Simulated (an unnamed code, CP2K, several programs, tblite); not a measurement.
Energy against volume for kesterite Cu2BeSnS4, at fixed shape and fractional coordinates, computed by several methods (PBE and r2SCAN, where shown, with plane waves in the unnamed code); the cell shown is that of r2SCAN. With free coordinates or axes held, a curve is too stiff, and on another method's shape its minimum isn't the method's own volume. Space group I-4 (No. 82), tetragonal; conventional cell a = 5.306 Å, c = 10.435 Å, 18.36 Å³ an atom. Cu is surrounded by 4 S at 2.29 Å; Cu is surrounded by 4 S at 2.31 Å; Be is surrounded by 4 S at 2.13 Å; Sn is surrounded by 4 S at 2.43 Å; S is surrounded by 1 Be at 2.13 Å and 2 Cu at 2.29–2.31 Å and 1 Sn at 2.43 Å. No spin polarisation and no zero-point or thermal motion; the cell was built from a prototype and may be hypothetical. Energies count from each curve's lowest point; fits are third-order Birch-Murnaghan.

```yaml
crystal:
  lattice:
    - [-2.65315, 2.65315, 5.21759]
    - [2.65315, -2.65315, 5.21759]
    - [2.65315, 2.65315, -5.21759]
  atoms:
    - { symbol: Cu, position: [0.00000, 0.00000, 0.00000] }
    - { symbol: Cu, position: [0.75000, 0.25000, 0.50000] }
    - { symbol: Be, position: [0.25000, 0.75000, 0.50000] }
    - { symbol: Sn, position: [0.50000, 0.50000, 0.00000] }
    - { symbol: S, position: [0.11623, 0.63940, 0.02925] }
    - { symbol: S, position: [0.36060, 0.38986, 0.47683] }
    - { symbol: S, position: [0.61014, 0.08697, 0.97075] }
    - { symbol: S, position: [0.91303, 0.88377, 0.52317] }
```

GFN1-xTB (tblite), on the shape of the cell shown, as a cluster of 64 atoms at the zone centre:

| V (Å³/atom) | E (meV/atom) |
| --- | --- |
| 16.160 | 126.15 |
| 17.262 | 36.00 |
| 18.364 | 0.00 |
| 19.466 | 2.74 |
| 20.567 | 33.81 |

This method gives a far smaller gap than DFT in a full basis, or none.
V₀ = 18.81 Å³ an atom and B₀ = 84 GPa.

PBE/DZVP (CP2K), on the shape of the cell shown:
```tsv
V (Å³/atom)	E (meV/atom)
16.160	134.27
17.262	44.54
18.364	4.52
19.466	0.00
20.567	20.92
```
V₀ = 19.07 Å³ an atom and B₀ = 71 GPa.

light PBE (260 eV, its own mesh), on the shape of the cell shown:
```csv
V (Å³/atom),E (meV/atom)
16.895,70.71
17.629,26.47
18.364,9.09
19.098,0.00
19.833,5.57
20.567,31.08
```
The points scatter about a smooth fit, as a low cutoff and a light mesh can make them, so no fit is quoted.

r2SCAN, on the shape of its own relaxed cell:
```tsv
V (Å³/atom)	E (meV/atom)
17.262	19.80
17.813	4.66
18.364	0.00
18.915	4.17
19.466	15.78
```
V₀ = 18.36 Å³ an atom and B₀ = 85 GPa.

GFN2-xTB (tblite), on the shape of the cell shown, as a cluster of 64 atoms at the zone centre:
```tsv
V (Å³/atom)	E (meV/atom)
16.160	160.93
17.262	68.74
18.364	20.17
19.466	0.00
20.567	3.27
```
This method gives a far smaller gap than DFT in a full basis, or none.
The points scatter about a smooth fit, so no fit is quoted.

The runs are scalar-relativistic, without spin-orbit coupling.

Wall time of the runs, where recorded: PBE single point in the unnamed code (6 runs, 8 atoms), 3.4 to 5 s each on 2 threads; r2SCAN single point in the unnamed code (5 runs, 8 atoms), 26 to 32 s each on 2 threads. They ran on Arm Neoverse V1. The hosts were shared, and the unnamed code was a development build.
